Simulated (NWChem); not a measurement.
**Ionisation of 2,3,3,3-tetrafluoropropene (C$_{3}$H$_{2}$F$_{4}$)**

```xyz
9

C      1.8978    -0.5460    -0.4274
C      0.9009     0.1296     0.1247
F      1.0835     1.1314     0.9745
C     -0.5657    -0.1221    -0.1132
F     -1.1819    -0.4358     1.0257
F     -1.1578     0.9663    -0.6032
F     -0.7456    -1.1196    -0.9741
H      1.6861    -1.3598    -1.1192
H      2.9318    -0.2901    -0.1919
```
Charge 0, spin multiplicity 1.

The numbers come from NWChem runs, not from measurements. All single points use one geometry, from PBE0/def2-SVP, a minimum by its harmonic frequencies.

Basis set: def2-SVP. −ε marks an orbital energy of the parent.

B3LYP has NWChem's definition, with VWN1-RPA local correlation.

**Question.** One of these methods gave a first vertical ionisation energy of 11.43 eV. Which?
(A) −ε(HOMO) of HF
(B) −ε(HOMO) of BLYP
(C) −ε(HOMO) of PBE
(D) −ε(HOMO) of B3LYP

**Answer.** A, −ε(HOMO) of HF. The others give 6.77 (−ε(HOMO) of BLYP), 8.10 (−ε(HOMO) of B3LYP), 6.96 (−ε(HOMO) of PBE).
